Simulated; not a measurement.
# k/2H: the cell at several levels of theory

This is a trial cell built on a prototype, not taken from a measured structure, and it needn't be the compound's ground state.

The runs shown are made with an electronic-structure code. PAW datasets, plane waves, zero pressure. (Calculated; spin-unpolarised; the phase may be known or hypothetical.)

**1. The system as given**

It is orthorhombic, Pmm2 (No. 25); conventional cell a = 3.302 Å, b = 13.662 Å, c = 5.719 Å, 21.50 Å³ an atom. Around W lie 6 Se at 2.52 Å; around Se lie 3 W at 2.52 Å; around Se lie 1 Mo at 2.52 Å and 2 W at 2.52 Å.

Coordinates:

```cif
data_structure
_symmetry_space_group_name_H-M 'P 1'
_symmetry_Int_Tables_number 1
_cell_length_a 3.3018
_cell_length_b 13.6623
_cell_length_c 5.7189
_cell_angle_alpha 90.000
_cell_angle_beta 90.000
_cell_angle_gamma 90.000
_cell_volume 257.98
loop_
_atom_site_label
_atom_site_type_symbol
_atom_site_fract_x
_atom_site_fract_y
_atom_site_fract_z
_atom_site_occupancy
W1 W 0.00000 0.50000 0.83333 1
W2 W 0.50000 0.00000 0.66667 1
Se1 Se 0.50000 0.62100 0.66667 1
Se2 Se 0.00000 0.12100 0.83333 1
Se3 Se 0.50000 0.37900 0.66667 1
Se4 Se 0.00000 0.87900 0.83333 1
W3 W 0.50000 0.50000 0.33333 1
Mo1 Mo 0.00000 0.00000 0.16667 1
Se5 Se 0.00000 0.62100 0.16667 1
Se6 Se 0.50000 0.12100 0.33333 1
Se7 Se 0.00000 0.37900 0.16667 1
Se8 Se 0.50000 0.87900 0.33333 1
```

**2. Relaxing with PBE-D3(BJ)**

input.yaml

```yaml
crystal:
  lattice:
    - [3.3018242, 0.0, 0.0]
    - [0.0, 13.66225719, 0.0]
    - [0.0, 0.0, 5.71892727]
  atoms:
    - { symbol: W, position: [0.0, 0.5, 0.83333334] }
    - { symbol: W, position: [0.5, 0.0, 0.66666666] }
    - { symbol: Se, position: [0.5, 0.62100079, 0.66666666] }
    - { symbol: Se, position: [0.0, 0.12100079, 0.83333334] }
    - { symbol: Se, position: [0.5, 0.37899921, 0.66666666] }
    - { symbol: Se, position: [0.0, 0.87899921, 0.83333334] }
    - { symbol: W, position: [0.5, 0.5, 0.33333333] }
    - { symbol: Mo, position: [0.0, 0.0, 0.16666666] }
    - { symbol: Se, position: [0.0, 0.62100079, 0.16666666] }
    - { symbol: Se, position: [0.5, 0.12100079, 0.33333333] }
    - { symbol: Se, position: [0.0, 0.37899921, 0.16666666] }
    - { symbol: Se, position: [0.5, 0.87899921, 0.33333333] }
kpoints:
  mp_grid: { grid: [8, 2, 4] }
hamiltonian:
  xc: pbe
  dispersion: d3bj
scf:
  occupations: { method: fermi_dirac, width: 0.02 }
relax:
  f_tol: 0.005
  cell: {}
```

Output:

```text
Engine: dft, x86_64-unknown-linux-gnu
Pseudopotentials: kind: paw
Pseudopotential: W, paw, valence charge 14, recommended cutoff 420 eV (normal), W.paw
Pseudopotential: Se, paw, valence charge 16, recommended cutoff 420 eV (normal), Se.paw
Pseudopotential: Mo, paw, valence charge 14, recommended cutoff 420 eV (normal), Mo.paw
Functional definition: PBE
  parameter kappa = 0.804
  parameter beta = 0.06672455060314922
  exchange = pbe_x(kappa = kappa, mu = beta*pi^2/3)
  correlation = pbe_c(beta = beta)
Crystal: 12 atoms, lattice volume = 257.983 Å³
Basis set: ecut = 420 eV, 5057 PW (Γ), exchange–correlation on 48×192×80 points (8 copies of the dense FFT grid, shifted against one another)
Bands: 111, of which v1, the nominal top of the filled ones, is band 92 counted from 1 (91 counted from 0)
Symmetry: 4 space group operations
Space group: Pmm2 (ITA 25), of the structure as read, at distance tolerance 6.4e-5 Å
k-points: 30 of 64 (time reversal used)
Non-local potential: W, projectors of the file, l = 0: 3, l = 1: 2, l = 2: 2, l = 3: 1
Non-local potential: Se, projectors of the file, l = 0: 2, l = 1: 2, l = 2: 3, l = 3: 1
Non-local potential: Mo, projectors of the file, l = 0: 3, l = 1: 2, l = 2: 2, l = 3: 1
PAW form: soft (Blöchl's): semilocal exchange-correlation on the pseudo side does not see the compensation charge
PAW one-centre angular grid: W, 590 points (default); XC on 64 Gauss nodes
PAW one-centre angular grid: Se, 590 points (default); XC on 64 Gauss nodes
PAW one-centre angular grid: Mo, 590 points (default); XC on 64 Gauss nodes
Initial density: superposition of atomic densities (neutral atoms: chi_scale 0, normalization atom), corrected by the library's trained network
Initial wavefunctions: pseudopotential atomic-orbital guess
Functional: x = pbe(κ = 0.804, μ = 0.2195149727645171), c = pbe(β = 0.06672455060314922)
SCF iter   1: F=—  HF=-79875.353516 eV  |F-HF|=—  |Δ(HF+E_count)|=         —  Δρ=4.67e-3  dr2=3.94e-2  ethr=1.77e-3  ⟨swp⟩=6.1  Hψ=11623  notcnv=0  defer=15
preconditioner: auto → Resta (q_TF=auto, 2.579 Å⁻¹)  ε∞=6.1  [insulator: Δε(μ)=1.170 eV  Ē_g=8.700 eV  σ=0.020 eV  W_gap=1.00  n_scr=76 (ndim 8)  ℏωp=19.6 eV  f_vac=0.121  D(μ)=0.00/eV (n_scr^D=0)  ε∞_Penn≈6.1]
SCF iter   2: F=—  HF=-79875.368521 eV  |F-HF|=—  |Δ(HF+E_count)|=   1.50e-2  Δρ=2.76e-3  dr2=1.41e-2  ethr=2.14e-5  ⟨swp⟩=2.0  Hψ=5175  notcnv=0  defer=300
SCF iter   3: F=—  HF=-79875.374123 eV  |F-HF|=—  |Δ(HF+E_count)|=   5.60e-3  Δρ=1.69e-3  dr2=8.32e-3  ethr=7.65e-6  ⟨swp⟩=2.2  Hψ=4073  notcnv=0  defer=300
SCF iter   4: F=—  HF=-79875.375643 eV  |F-HF|=—  |Δ(HF+E_count)|=   1.52e-3  Δρ=2.99e-4  dr2=5.92e-4  ethr=4.52e-6  ⟨swp⟩=2.1  Hψ=4071  notcnv=0  defer=300
SCF iter   5: F=—  HF=-79875.375664 eV  |F-HF|=—  |Δ(HF+E_count)|=   2.03e-5  Δρ=1.60e-4  dr2=1.55e-4  ethr=3.22e-7  ⟨swp⟩=2.0  Hψ=3795  notcnv=0  defer=300
SCF iter   6: F=—  HF=-79875.375677 eV  |F-HF|=—  |Δ(HF+E_count)|=   1.28e-5  Δρ=7.21e-5  dr2=3.62e-5  ethr=8.42e-8  ⟨swp⟩=2.0  Hψ=4148  notcnv=0  defer=300
SCF iter   7: F=—  HF=-79875.376277 eV  |F-HF|=—  |Δ(HF+E_count)|=   6.00e-4  Δρ=3.23e-5  dr2=3.51e-6  ethr=1.97e-8  ⟨swp⟩=2.0  Hψ=5980  notcnv=0  defer=298
SCF iter   8: F=—  HF=-79875.376279 eV  |F-HF|=—  |Δ(HF+E_count)|=   2.04e-6  Δρ=1.64e-5  dr2=1.86e-6  ethr=1.91e-9  ⟨swp⟩=2.0  Hψ=5430  notcnv=0  defer=298
SCF iter   9: F=—  HF=-79875.376279 eV  |F-HF|=—  |Δ(HF+E_count)|=   8.29e-8  Δρ=5.85e-6  dr2=1.82e-7  ethr=1.01e-9  ⟨swp⟩=2.0  Hψ=5379  notcnv=0  defer=298
SCF iter  10: F=-79875.376279 eV  HF=-79875.376279 eV  |F-HF|=3.32e-8  |Δ(HF+E_count)|=   7.78e-8  Δρ=3.91e-6  dr2=8.57e-8  ethr=5.43e-11  ⟨swp⟩=4.0  Hψ=10998  notcnv=0
SCF 1 converged in 10 iterations: F = -79875.376279 eV  dr2 = 8.57e-8
relax step   1: F+E_penalty+E_count = -79875.37627886 eV  Δ(F+E_penalty+E_count) = +0.000e0 eV  max|allowed force component| = 5.361e-1 eV/Å  Δτ_max = 0.0000 Å  P = +0.220 GPa  Ω = 257.983 Å³  (10 SCF iters, dr2 threshold 1.00e-7 eV, accepted)
[... from here on, the SCF cycles and remarks between the steps are left out ...]
relax step   2: F+E_penalty+E_count = -79875.32529121 eV  Δ(F+E_penalty+E_count) = +5.099e-2 eV  max|allowed force component| = 6.612e-1 eV/Å  Δτ_max = 0.1892 Å  P = +0.643 GPa  Ω = 230.896 Å³  energy of the carried Pulay correction = +4.612e-3 eV  (9 SCF iters, dr2 threshold 1.20e-6 eV, rejected (line search))
relax step   3: F+E_penalty+E_count = -79875.53259689 eV  Δ(F+E_penalty+E_count) = -1.563e-1 eV  max|allowed force component| = 2.362e-2 eV/Å  Δτ_max = 0.0759 Å  P = -1.309 GPa  Ω = 249.775 Å³  energy of the carried Pulay correction = +1.345e-3 eV  (15 SCF iters, accepted)
relax step   4: F+E_penalty+E_count = -79875.59858837 eV  Δ(F+E_penalty+E_count) = -6.599e-2 eV  max|allowed force component| = 3.999e-2 eV/Å  Δτ_max = 0.0441 Å  P = -0.340 GPa  Ω = 242.062 Å³  energy of the carried Pulay correction = +2.650e-3 eV  (9 SCF iters, dr2 threshold 1.20e-6 eV, accepted)
relax step   5: F+E_penalty+E_count = -79875.60782459 eV  Δ(F+E_penalty+E_count) = -9.236e-3 eV  max|allowed force component| = 8.697e-3 eV/Å  Δτ_max = 0.0478 Å  P = +0.408 GPa  Ω = 235.274 Å³  energy of the carried Pulay correction = +3.832e-3 eV  (8 SCF iters, dr2 threshold 1.20e-6 eV, accepted)
relax step   6: F+E_penalty+E_count = -79875.61350821 eV  Δ(F+E_penalty+E_count) = -5.684e-3 eV  max|allowed force component| = 6.053e-3 eV/Å  Δτ_max = 0.0205 Å  P = -0.052 GPa  Ω = 238.376 Å³  energy of the carried Pulay correction = +3.288e-3 eV  (8 SCF iters, dr2 threshold 1.20e-6 eV, accepted)
relax step   7: F+E_penalty+E_count = -79875.61376346 eV  Δ(F+E_penalty+E_count) = -2.552e-4 eV  max|allowed force component| = 2.295e-3 eV/Å  Δτ_max = 0.0030 Å  P = -0.004 GPa  Ω = 237.959 Å³  energy of the carried Pulay correction = +3.361e-3 eV  (8 SCF iters, dr2 threshold 3.14e-8 eV, accepted)
relax step   8: F+E_penalty+E_count = -79875.61064616 eV  Δ(F+E_penalty+E_count) = +3.117e-3 eV  max|allowed force component| = 2.302e-3 eV/Å  Δτ_max = 0.0000 Å  P = -0.006 GPa  Ω = 237.959 Å³  stress off target by 1.46e-2 GPa  SCF on the basis re-selected at this cell (its energy is not comparable with the rows above)  (7 SCF iters)
basis re-selected at this cell: Δ(F+E_penalty+E_count) = +3.117e-3 eV, ΔP = -0.002 GPa vs the last step (what re-selecting the basis moved, of the pressure what is left beyond the Pulay correction that the steps carried, after the strain that the cell walked since its last selection, with what the two solves' SCF thresholds leave and, on support functions, any second-order correction that the steps lacked; it is no measure of the basis error at this ecutwfc). The dense FFT grid was sized anew with the basis: this SCF ran on 24×90×40 points, the steps before it on 24×96×40, so part of this shift can come from that change (see relax.cell in the input reference). This SCF's stress stands 1.46e-2 GPa from its target on what of the cell is left free (relax.cell.stress_tol is 5.00e-2 GPa) and its largest allowed force component is 2.30e-3 eV/Å (relax.f_tol is 5.00e-3 eV/Å): within both
SCF converged after 7 iterations
Free energy (F): -79875.610646 eV
Harris-Foulkes:  -79875.610646 eV  (|F-HF|=8.73e-11)
Internal energy: -79875.610646 eV  (E = F + TS)
E sigma→0 (E₀):  -79875.610646 eV
Fermi energy:    13.622382 eV
--- Per-component energies (eV) ---
  E_band       = -3271.529991
  E_kinetic    = 2750.205924
  E_local      = -22360.587457  (includes V_loc(G=0)·N_el)
  E_nonlocal   = -4617.390481
  E_hartree    = 10732.591459
  E_xc         = -1823.563324
  E_vxc        = -1738.608504  (∫ρ·V_xc dr)
  E_paw        = -44180.817037  (= ΣΔE_a)
  E_vpaw       = 1229.672431  (= ΣTr[D̂ρ^β])
  E_aug_tail   = -0.004902  (compensation charges beyond the density's cutoff)
  E_ewald      = -20370.330044
  E_disp       = -5.714784  (pairwise vdW)
  E_smearing   = -0.000000  (= −TS)
  E_closure    = 0.000000  (closes the sum)
  Σ components = -79875.610646   (vs F -79875.610646, Δ=0.00e0)
--- Forces (eV/Å), atoms counted from 1 ---
  atom   1  W     -0.00000000     0.00000000     0.00011223
  atom   2  W      0.00000000    -0.00000000     0.00230207
  atom   3  Se    -0.00000000     0.00007249     0.00004792
  atom   4  Se     0.00000000     0.00067270    -0.00038742
  atom   5  Se    -0.00000000    -0.00007249     0.00004792
  atom   6  Se     0.00000000    -0.00067270    -0.00038742
  atom   7  W     -0.00000000     0.00000000    -0.00045339
  atom   8  Mo     0.00000000    -0.00000000     0.00091429
  atom   9  Se    -0.00000000    -0.00000099     0.00013871
  atom  10  Se     0.00000000     0.00202861    -0.00123692
  atom  11  Se    -0.00000000     0.00000099     0.00013871
  atom  12  Se     0.00000000    -0.00202861    -0.00123692
  max |Σ_I F_I| component: 2.11e-7 eV/Å
--- Stress (GPa, compression-positive) ---
       -0.003084       0.000000      -0.000000
        0.000000      -0.014586       0.000000
       -0.000000       0.000000      -0.000813
  P = ⅓ Tr σ = -0.0062 GPa (-0.062 kbar)
--- Band table (eV; the first three rows and the last of 30) ---
  k-point 0: bands = ["-61.0713", "-61.0224", "-61.0114", "-47.9885", "-34.6552", "-34.6550", "-34.6533", "-34.6529", "-34.6414", "-34.6412", "-34.6387", "-34.6384", "-34.6347", "-34.6343", "-34.6343", "-34.6337", "-34.6336", "-34.6334", "-34.6296", "-34.6292", "-34.6267", "-34.6267", "-34.6229", "-34.6215", "-34.6117", "-34.6111", "-34.6107", "-34.6091", "-34.6087", "-34.6082", "-34.6080", "-34.6079", "-34.6077", "-34.6071", "-34.6071", "-34.6067", "-34.6061", "-34.6060", "-34.5963", "-34.5954", "-34.5943", "-34.5941", "-34.5932", "-34.5918", "-25.4137", "-25.3574", "-25.3418", "-25.3154", "-25.2650", "-25.2498", "-25.2294", "-25.1733", "-25.1730", "-22.1390", "-22.0944", "-22.0061", "-2.0542", "-1.6862", "-0.9586", "-0.4305", "0.0450", "0.2110", "0.2416", "0.3875", "6.0675", "6.3874", "6.7960", "7.4380", "7.5600", "7.7767", "8.2893", "9.1104", "9.4831", "9.8842", "10.0108", "10.5312", "10.6068", "10.6084", "10.6299", "10.6309", "10.8184", "11.6708", "11.6744", "11.7632", "11.7657", "11.7870", "11.8891", "11.9632", "12.0234", "12.2070", "12.3226", "13.2073", "15.0182", "15.3152", "15.4207", "15.7126", "15.7412", "15.8081", "15.8865", "15.9015", "15.9088", "15.9112", "16.1167", "16.1414", "16.1584", "16.8510", "17.2560", "17.4321", "17.5364", "17.7509", "18.0839"]
[... 3 lines left out ...]
--- Relaxed structure (7 steps of the walk, 6 accepted, 1 SCFs on fresh bases) ---
  F+E_penalty+E_count = -79875.61064616 eV   max|allowed force component| = 2.302e-3 eV/Å   (the final SCF, on the basis selected at the relaxed cell)
  cell:  # Å, volume = 237.9586 Å³
    - [3.278742680129351, 0.0, 0.0]
    - [0.0, 12.777215817939693, 0.0]
    - [0.0, 0.0, 5.680124408274663]
  atoms:
    - { symbol: W, position: [-6.577232761208635e-35, 0.4999999999999999, 0.8333598407002205] }
    - { symbol: W, position: [0.49999999999999994, -1.4813394501075662e-19, 0.6656493698659087] }
    - { symbol: Se, position: [0.49999999999999994, 0.6318413967242091, 0.6666143446292143] }
    - { symbol: Se, position: [1.6663335655995084e-34, 0.13128607750854282, 0.8337169580610465] }
    - { symbol: Se, position: [0.49999999999999994, 0.3681586032757906, 0.6666143446292143] }
    - { symbol: Se, position: [1.6663335655995084e-34, 0.868713922491457, 0.8337169580610465] }
    - { symbol: W, position: [0.49999999999999994, 0.4999999999999999, 0.33331439621224346] }
    - { symbol: Mo, position: [-6.577232761208635e-35, -1.4813394501075662e-19, 0.16758030118087125] }
    - { symbol: Se, position: [5.179760673376777e-35, 0.6318395575582055, 0.16666823377909298] }
    - { symbol: Se, position: [0.49999999999999994, 0.13141462171001606, 0.33304849455102387] }
    - { symbol: Se, position: [1.1012687648674962e-34, 0.368160442441794, 0.16666823377909298] }
    - { symbol: Se, position: [0.49999999999999994, 0.8685853782899837, 0.33304849455102387] }
```

Wall time 26 s (1 × NVIDIA H100 80GB HBM3 with 2 threads of AMD EPYC 7R13 (Zen 3), shared host); peak host memory 1.3 GiB.

Ionic steps:

```tsv
step	energy change (meV/atom)	largest force (eV/Å)	pressure (GPa)	volume (Å³/atom)
1	0.0	0.5361	0.22	21.499
2*	4.2	0.6612	0.64	19.241
3	-13.0	0.0236	-1.31	20.815
4	-18.5	0.0400	-0.34	20.172
5	-19.3	0.0087	0.41	19.606
6	-19.8	0.0061	-0.05	19.865
7	-19.8	0.0023	0.00	19.830
8	-19.5	0.0023	-0.01	19.830
```

A star marks a trial step that the optimiser took back.

Step 8 solves the same cell on a plane-wave basis chosen anew, so the energy can jump there without a move.

The table lists every geometry solved, with passes on a fresh basis, whose energies don't compare exactly with the rows above.

```
                       before   after   change
                a (Å)   3.302   3.279  -0.70 %
                b (Å)  13.662  12.777  -6.48 %
                c (Å)   5.719   5.680  -0.68 %
     volume (Å³/atom)  21.499  19.830  -7.76 %
shortest distance (Å)   2.523   2.528  +0.17 %
          space group    Pmm2    Pmm2     same
```

(Part 1 of 2 ends here.)
